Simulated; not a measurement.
# GaP (oS24): the structure under pressure

The task, for GaP (oS24): follow the structure under pressure.

Method: DFT PBEsol, scalar-relativistic, plane waves, PAW.

## Step 1: Starting point

Symmetry: Cmcm, No. 63, orthorhombic system. The conventional cell has a = 4.621 Å, b = 4.927 Å, c = 13.335 Å, α = 90.00°, β = 90.00°, γ = 90.00°. Ga (site symmetry m) has 6 P at 2.33 to 2.56 Å and 2 Ga at 2.61 to 2.64 Å as nearest neighbours. Ga (site symmetry m2m) has 6 P at 2.31 to 2.58 Å and 2 Ga at 2.61 Å as nearest neighbours. Around P (site symmetry m) lie 1 P at 2.17 Å and 6 Ga at 2.33 to 2.58 Å. Around P (site symmetry m2m) lie 6 Ga at 2.31 to 2.58 Å.

As a file:

```
Ga P
1.0
     2.31050   -2.46350    0.00000
     2.31050    2.46350    0.00000
     0.00000    0.00000   13.33500
Ga P
6 6
Direct
  0.89360 0.10640 0.59090
  0.10640 0.89360 0.40910
  0.10640 0.89360 0.09090
  0.89360 0.10640 0.90910
  0.41510 0.58490 0.25000
  0.58490 0.41510 0.75000
  0.61100 0.38900 0.07030
  0.38900 0.61100 0.92970
  0.38900 0.61100 0.57030
  0.61100 0.38900 0.42970
  0.89160 0.10840 0.25000
  0.10840 0.89160 0.75000
```

## Step 2: Cell and atoms relaxed at 24 GPa

The input, input.yaml:

```yaml
crystal:
  lattice:
    - [2.3105, -2.4635, 0.0]
    - [2.3105, 2.4635, 0.0]
    - [0.0, 0.0, 13.335]
  atoms:
    - { symbol: Ga, position: [0.8936, 0.1064, 0.5909] }
    - { symbol: Ga, position: [0.1064, 0.8936, 0.4091] }
    - { symbol: Ga, position: [0.1064, 0.8936, 0.0909] }
    - { symbol: Ga, position: [0.8936, 0.1064, 0.9091] }
    - { symbol: Ga, position: [0.4151, 0.5849, 0.25] }
    - { symbol: Ga, position: [0.5849, 0.4151, 0.75] }
    - { symbol: P, position: [0.611, 0.389, 0.0703] }
    - { symbol: P, position: [0.389, 0.611, 0.9297] }
    - { symbol: P, position: [0.389, 0.611, 0.5703] }
    - { symbol: P, position: [0.611, 0.389, 0.4297] }
    - { symbol: P, position: [0.8916, 0.1084, 0.25] }
    - { symbol: P, position: [0.1084, 0.8916, 0.75] }
scf:
  occupations: { method: gaussian, width: 0.1 }
output:
  forces: true
  stress: true
  eigenvalues: true
  write_density: true
  write_potential: true
  elf: true
  volumetric_format: npy
hamiltonian:
  xc: pbesol
basis:
  ecutwfc: 500
kpoints:
  mp_grid: { grid: [12, 12, 4] }
relax:
  f_tol: 0.005
  max_steps: 60
  cell: { stress_tol: 0.05, p_target: 24 }
```

Command:

```bash
dft run input.yaml --threads 4 --pin off --max-ram 10240MiB --backend cpu --events-out ev --progress --plain --runs-dir out
```

What it wrote:

```text
Warning: RAYON_NUM_THREADS=4 ignored (pool sized by the plan → 4); use --threads N
Engine: dft, x86_64-unknown-linux-gnu
Pseudopotentials: kind: paw
Pseudopotential: Ga, paw, valence charge 13, recommended cutoff 420 eV (normal), Ga.paw
Pseudopotential: P, paw, valence charge 5, recommended cutoff 420 eV (normal), P.paw
Functional definition: PBEsol
  exchange = pbesol_x
  correlation = pbesol_c
Crystal: 12 atoms, lattice volume = 151.803 Å³
Basis set: ecut = 500 eV, 3817 PW (Γ), exchange–correlation on 50×50×200 points (8 copies of the dense FFT grid, shifted against one another)
Bands: 66, of which v1, the nominal top of the filled ones, is band 54 counted from 1 (53 counted from 0)
Symmetry: 8 space group operations
Space group: Cmcm (ITA 63), of the structure as read, at distance tolerance 5.3e-5 Å
k-points: 129 of 576
Non-local potential: Ga, projectors of the file, l = 0: 2, l = 1: 2, l = 2: 3, l = 3: 1
Non-local potential: P, projectors of the file, l = 0: 2, l = 1: 2, l = 2: 2
PAW form: soft (Blöchl's): semilocal exchange-correlation on the pseudo side does not see the compensation charge
PAW frozen core: Ga, regenerated for the run's functional, and the local potential with it (the file was generated under x = pbe(κ = 0.804, μ = 0.2195149727645171), c = pbe(β = 0.06672455060314922))
PAW frozen core: P, regenerated for the run's functional, and the local potential with it (the file was generated under x = pbe(κ = 0.804, μ = 0.2195149727645171), c = pbe(β = 0.06672455060314922))
PAW one-centre angular grid: Ga, 590 points (default); XC on 64 Gauss nodes
PAW one-centre angular grid: P, 110 points (default); XC on 64 Gauss nodes
Initial density: superposition of atomic densities (neutral atoms: chi_scale 0, normalization atom), corrected by the library's trained network
Initial wavefunctions: pseudopotential atomic-orbital guess
Functional: x = pbesol(κ = 0.804, μ = 0.12345679012345678), c = pbesol(β = 0.046)
SCF iter   1: F=—  HF=-26896.127182 eV  |F-HF|=—  |Δ(HF+E_count)|=         —  Δρ=5.61e-3  dr2=4.04e-2  ethr=1.77e-3  ⟨swp⟩=7.5  Hψ=35603  notcnv=0  defer=55
preconditioner: auto → Kerker (q_TF=auto, 2.578 Å⁻¹)  [metal: Δε(μ)=0.006 eV  Ē_g=14.568 eV  σ=0.100 eV  W_gap=0.04  n_scr=40 (ndim 8)  ℏωp=31.3 eV  f_vac=0.000  D(μ)=3.19/eV (n_scr^D=20)]
SCF iter   2: F=—  HF=-26896.116462 eV  |F-HF|=—  |Δ(HF+E_count)|=   1.07e-2  Δρ=2.93e-3  dr2=1.57e-2  ethr=3.74e-5  ⟨swp⟩=2.0  Hψ=14120  notcnv=0  defer=80
SCF iter   3: F=—  HF=-26896.112256 eV  |F-HF|=—  |Δ(HF+E_count)|=   4.21e-3  Δρ=1.25e-3  dr2=1.80e-3  ethr=1.45e-5  ⟨swp⟩=2.8  Hψ=14659  notcnv=0  defer=80
SCF iter   4: F=—  HF=-26896.111045 eV  |F-HF|=—  |Δ(HF+E_count)|=   1.21e-3  Δρ=2.84e-4  dr2=7.89e-5  ethr=1.67e-6  ⟨swp⟩=2.0  Hψ=14856  notcnv=0  defer=80
SCF iter   5: F=—  HF=-26896.111036 eV  |F-HF|=—  |Δ(HF+E_count)|=   8.52e-6  Δρ=7.88e-5  dr2=1.03e-5  ethr=7.30e-8  ⟨swp⟩=2.0  Hψ=11853  notcnv=0  defer=80
SCF iter   6: F=—  HF=-26896.111033 eV  |F-HF|=—  |Δ(HF+E_count)|=   2.64e-6  Δρ=1.78e-5  dr2=4.08e-7  ethr=9.51e-9  ⟨swp⟩=2.0  Hψ=11174  notcnv=0  defer=80
SCF iter   7: F=—  HF=-26896.111033 eV  |F-HF|=—  |Δ(HF+E_count)|=   6.16e-8  Δρ=1.07e-5  dr2=1.46e-7  ethr=9.26e-11  ⟨swp⟩=13.2  Hψ=74612  notcnv=0
SCF iter   8: F=-26896.111033 eV  HF=-26896.111033 eV  |F-HF|=8.12e-9  |Δ(HF+E_count)|=   1.68e-7  Δρ=2.77e-6  dr2=1.23e-8  ethr=9.26e-11  ⟨swp⟩=8.5  Hψ=57833  notcnv=0
SCF 1 converged in 8 iterations: F = -26896.111033 eV  dr2 = 1.23e-8
  Residual-converged pass: ⟨swp⟩=1.0  Hψ=9030  notcnv=0  max |occ|·‖R‖ = 7.1e-9 eV (tolerance 1.0e-8 eV)  dr2=1.23e-8  dr2_onsite=1.39e-9  max |Δocc| = 6.2e-11
relax step   1: F+E_penalty+E_count = -26896.11103332 eV  Δ(F+E_penalty+E_count) = +0.000e0 eV  max|allowed force component| = 3.924e-1 eV/Å  Δτ_max = 0.0000 Å  P = +38.141 GPa  Ω = 151.803 Å³  (8 SCF iters, dr2 threshold 1.00e-7 eV, accepted)
[... from here on, the SCF cycles and remarks between the steps are left out ...]
relax step   2: F+E_penalty+E_count = -26897.83798447 eV  Δ(F+E_penalty+E_count) = -1.727e0 eV  max|allowed force component| = 1.438e-1 eV/Å  Δτ_max = 0.0140 Å  P = +25.814 GPa  Ω = 160.542 Å³  energy of the carried Pulay correction = -1.065e-3 eV  (6 SCF iters, dr2 threshold 1.20e-6 eV, accepted)
relax step   3: F+E_penalty+E_count = -26898.05929424 eV  Δ(F+E_penalty+E_count) = -2.213e-1 eV  max|allowed force component| = 5.657e-2 eV/Å  Δτ_max = 0.0081 Å  P = +24.139 GPa  Ω = 161.931 Å³  energy of the carried Pulay correction = -1.229e-3 eV  (5 SCF iters, dr2 threshold 1.20e-6 eV, accepted)
relax step   4: F+E_penalty+E_count = -26898.09727548 eV  Δ(F+E_penalty+E_count) = -3.798e-2 eV  max|allowed force component| = 2.187e-2 eV/Å  Δτ_max = 0.0244 Å  P = +24.199 GPa  Ω = 162.147 Å³  energy of the carried Pulay correction = -1.254e-3 eV  (5 SCF iters, dr2 threshold 9.36e-7 eV, accepted)
relax step   5: F+E_penalty+E_count = -26898.12038830 eV  Δ(F+E_penalty+E_count) = -2.311e-2 eV  max|allowed force component| = 1.022e-2 eV/Å  Δτ_max = 0.0060 Å  P = +24.006 GPa  Ω = 162.297 Å³  energy of the carried Pulay correction = -1.272e-3 eV  (4 SCF iters, dr2 threshold 6.91e-7 eV, accepted)
relax step   6: F+E_penalty+E_count = -26898.11869957 eV  Δ(F+E_penalty+E_count) = +1.689e-3 eV  max|allowed force component| = 2.270e-3 eV/Å  Δτ_max = 0.0042 Å  P = +23.996 GPa  Ω = 162.286 Å³  energy of the carried Pulay correction = -1.270e-3 eV  (6 SCF iters, dr2 threshold 6.52e-9 eV, accepted)
relax step   7: F+E_penalty+E_count = -26898.12025464 eV  Δ(F+E_penalty+E_count) = -1.555e-3 eV  max|allowed force component| = 2.272e-3 eV/Å  Δτ_max = 0.0000 Å  P = +24.004 GPa  Ω = 162.286 Å³  stress off target by 6.79e-3 GPa  SCF on the basis re-selected at this cell (its energy is not comparable with the rows above)  (6 SCF iters)
basis re-selected at this cell: Δ(F+E_penalty+E_count) = -1.555e-3 eV, ΔP = +0.008 GPa vs the last step (what re-selecting the basis moved, of the pressure what is left beyond the Pulay correction that the steps carried, after the strain that the cell walked since its last selection, with what the two solves' SCF thresholds leave and, on support functions, any second-order correction that the steps lacked; it is no measure of the basis error at this ecutwfc). The dense FFT grid was sized anew with the basis: this SCF ran on 27×27×100 points, the steps before it on 25×25×100, so part of this shift can come from that change (see relax.cell in the input reference). This SCF's stress stands 6.79e-3 GPa from its target on what of the cell is left free (relax.cell.stress_tol is 5.00e-2 GPa) and its largest allowed force component is 2.27e-3 eV/Å (relax.f_tol is 5.00e-3 eV/Å): within both
SCF converged after 6 iterations
Free energy (F): -26898.120255 eV
Harris-Foulkes:  -26898.120255 eV  (|F-HF|=2.18e-11)
Internal energy: -26898.103183 eV  (E = F + TS)
E sigma→0 (E₀):  -26898.111719 eV
Entropy (-TS):   -0.017071 eV (-1.423 meV/atom)
Fermi energy:    13.563694 eV
--- Per-component energies (eV) ---
  E_band       = 225.025535
  E_kinetic    = 1159.404474
  E_local      = -10882.552404  (includes V_loc(G=0)·N_el)
  E_nonlocal   = 2759.854475
  E_hartree    = 5216.362315
  E_xc         = -801.938891
  E_vxc        = -744.885183  (∫ρ·V_xc dr)
  E_paw        = -15014.195563  (= ΣΔE_a)
  E_vpaw       = -2499.519935  (= ΣTr[D̂ρ^β])
  E_aug_tail   = -0.000241  (compensation charges beyond the density's cutoff)
  E_ewald      = -9340.491791
  E_core_change = 5.454443  (= ΣΔE_core)
  E_smearing   = -0.017071  (= −TS)
  E_closure    = 0.000000  (closes the sum)
  Σ components = -26898.120255   (vs F -26898.120255, Δ=0.00e0)
--- Forces (eV/Å), atoms counted from 1 ---
  atom   1  Ga     0.00000000    -0.00015647     0.00201547
  atom   2  Ga    -0.00000000     0.00015647    -0.00201547
  atom   3  Ga    -0.00000000     0.00015647     0.00201547
  atom   4  Ga     0.00000000    -0.00015647    -0.00201547
  atom   5  Ga    -0.00000000     0.00056369    -0.00000000
  atom   6  Ga     0.00000000    -0.00056369     0.00000000
  atom   7  P      0.00000000     0.00061448     0.00227198
  atom   8  P     -0.00000000    -0.00061448    -0.00227198
  atom   9  P     -0.00000000    -0.00061448     0.00227198
  atom  10  P      0.00000000     0.00061448    -0.00227198
  atom  11  P      0.00000000    -0.00166531     0.00000000
  atom  12  P     -0.00000000     0.00166531    -0.00000000
  max |Σ_I F_I| component: 1.04e-17 eV/Å
--- Stress (GPa, compression-positive) ---
       24.006787       0.000000      -0.000000
        0.000000      24.004149      -0.000000
       -0.000000      -0.000000      24.001921
  P = ⅓ Tr σ = 24.0043 GPa (240.043 kbar)
--- Band table (eV; the first three rows and the last of 129) ---
  k-point 0: bands = ["-2.6086", "-2.3645", "-2.2297", "-2.1983", "-2.0616", "-1.9631", "-1.9597", "-1.9376", "-1.9291", "-1.9119", "-1.9101", "-1.8902", "-1.8864", "-1.8740", "-1.8497", "-1.8464", "-1.8454", "-1.8395", "-1.8364", "-1.8266", "-1.8086", "-1.8023", "-1.7590", "-1.7477", "-1.7458", "-1.7396", "-1.7327", "-1.7196", "-1.7182", "-1.6976", "-1.6725", "-1.6520", "-1.2906", "0.4306", "1.1077", "3.8972", "5.2755", "8.8917", "9.1346", "9.3069", "9.3107", "9.6130", "9.7663", "9.7801", "9.9803", "10.0771", "10.1739", "10.3562", "10.8863", "10.9906", "11.0806", "12.4606", "12.5950", "12.7599", "13.3329", "13.4298", "15.2327", "15.6257", "16.0842", "16.3211", "16.7414", "16.9630", "17.0315", "17.1000", "17.5735", "18.8533"]
[... 3 lines left out ...]
--- Relaxed structure (6 steps of the walk, 6 accepted, 1 SCFs on fresh bases) ---
  F+E_penalty+E_count = -26898.12025464 eV   max|allowed force component| = 2.272e-3 eV/Å   (the final SCF, on the basis selected at the relaxed cell)
  cell:  # Å, volume = 162.2856 Å³
    - [2.3678857072290986, -2.5043273358691445, -6.537737496407878e-18]
    - [2.3678857072290986, 2.5043273358691445, -6.537737496407885e-18]
    - [-3.773240835948891e-17, -1.9257488415036205e-32, 13.683526292111369]
  atoms:
    - { symbol: Ga, position: [0.9005526088407003, 0.09944739115929963, 0.5910457278659474] }
    - { symbol: Ga, position: [0.09944739115929963, 0.9005526088407003, 0.40895427213405255] }
    - { symbol: Ga, position: [0.09944739115929963, 0.9005526088407003, 0.0910457278659474] }
    - { symbol: Ga, position: [0.9005526088407003, 0.09944739115929964, 0.9089542721340528] }
    - { symbol: Ga, position: [0.41868095282296125, 0.5813190471770386, 0.25] }
    - { symbol: Ga, position: [0.5813190471770386, 0.41868095282296125, 0.75] }
    - { symbol: P, position: [0.6029654983861903, 0.39703450161380965, 0.07156407915166339] }
    - { symbol: P, position: [0.39703450161380965, 0.6029654983861903, 0.9284359208483366] }
    - { symbol: P, position: [0.39703450161380965, 0.6029654983861903, 0.5715640791516635] }
    - { symbol: P, position: [0.6029654983861903, 0.39703450161380965, 0.42843592084833654] }
    - { symbol: P, position: [0.8963411007895697, 0.10365889921043014, 0.25] }
    - { symbol: P, position: [0.10365889921043014, 0.8963411007895697, 0.75] }
```

Run time: 11 min. Hardware: 4 threads of Intel Xeon at 2.50GHz (Skylake/Cascade Lake), shared host; peak memory 1.5 GiB.

Step by step:

```
step  E - E(step 1) (eV/cell)  largest force component (eV/Å)  pressure (GPa)  volume (Å³)
   1                   0.0000                          0.3924           38.14       151.80
   2                  -1.7270                          0.1438           25.81       160.54
   3                  -1.9483                          0.0566           24.14       161.93
   4                  -1.9862                          0.0219           24.20       162.15
   5                  -2.0094                          0.0102           24.01       162.30
   6                  -2.0077                          0.0023           24.00       162.29
   7                  -2.0092                          0.0023           24.00       162.29
```

Step 1 is the start. Step 7 repeats the geometry before it on a plane-wave basis chosen anew for that cell, so its energy need not be comparable with the rows above.

Lengths and angles in the start's conventional setting:

«Before» is this run's own start.

|  | before | after | change |
| --- | --- | --- | --- |
| a (Å) | 4.621 | 4.736 | +2.5 % |
| b (Å) | 4.927 | 5.009 | +1.7 % |
| c (Å) | 13.335 | 13.684 | +2.6 % |
| volume (Å³/atom) | 12.65 | 13.52 | +6.9 % |
| shortest distance (Å) | 2.171 | 2.213 | +2.0 % |
| space group (0.01 Å) | Cmcm | Cmcm | same |

Forces and stress were held to the start's 8 operations: a distortion of lower symmetry was not tested.

Axes a, b and c in the maps are those of this run's conventional cell (a, b, c = 4.736, 5.009, 13.684 Å).

Density in a lattice plane of the grid's cell (edges 5.01 and 13.68 Å, at 0.500 of the third edge), which holds Ga and P.

Ten even steps from ' ' (0.09 e/Å³) to '@' (35.87 e/Å³):
```
                
        ..@@    
                
                
::            ##
                
                
        ..@@    
                
                
                
      @@..      
                
                
::##            
                
                
      @@..      
                
                
```
Columns run along the first of these edges and rows up along the second, over one cell in 8 and 20 even steps from the bottom left corner. Atoms in the plane (fractional): Ga at (0.60, 0.59), Ga at (0.40, 0.41), Ga at (0.40, 0.09), Ga at (0.60, 0.91), Ga at (0.08, 0.25), Ga at (0.92, 0.75), P at (0.90, 0.07), P at (0.10, 0.93), P at (0.10, 0.57), P at (0.90, 0.43), P at (0.60, 0.25), P at (0.40, 0.75).

ELF in the same plane.

Ten even steps from ' ' (0.01) to '@' (0.85):
```
**  @@++::..::**
%%..@@==....::##
##**--==--::--++
::==%%%%@@**--::
  ++@@  ==**::..
::==%%%%@@**--::
##**====--::--++
%%..@@==..::::##
**  @@++::..::**
@@%%++--==--++%%
****::..::++@@  
%%##::::..==@@..
##++--::--====**
::::--**@@%%%%==
  ..::**==  @@++
::::--**@@%%%%==
##++--::--==--**
%%##::....==@@..
****::..::++@@  
@@%%++======++%%
```
Columns run along the first of these edges and rows up along the second, over one cell in 8 and 20 even steps from the bottom left corner. Atoms in the plane (fractional): Ga at (0.60, 0.59), Ga at (0.40, 0.41), Ga at (0.40, 0.09), Ga at (0.60, 0.91), Ga at (0.08, 0.25), Ga at (0.92, 0.75), P at (0.90, 0.07), P at (0.10, 0.93), P at (0.10, 0.57), P at (0.90, 0.43), P at (0.60, 0.25), P at (0.40, 0.75).

Both are smooth fields of the valence electrons: close to the nuclei they are not physical.

Maxima of ELF outside the ion cores: 0.89 on the P–Ga line, 0.8 Å from P; 0.85 in the shell around P, 0.8 Å from P; 0.84 on the P–P line, 0.8 Å from P.

(Continued in part 2 of 3.)
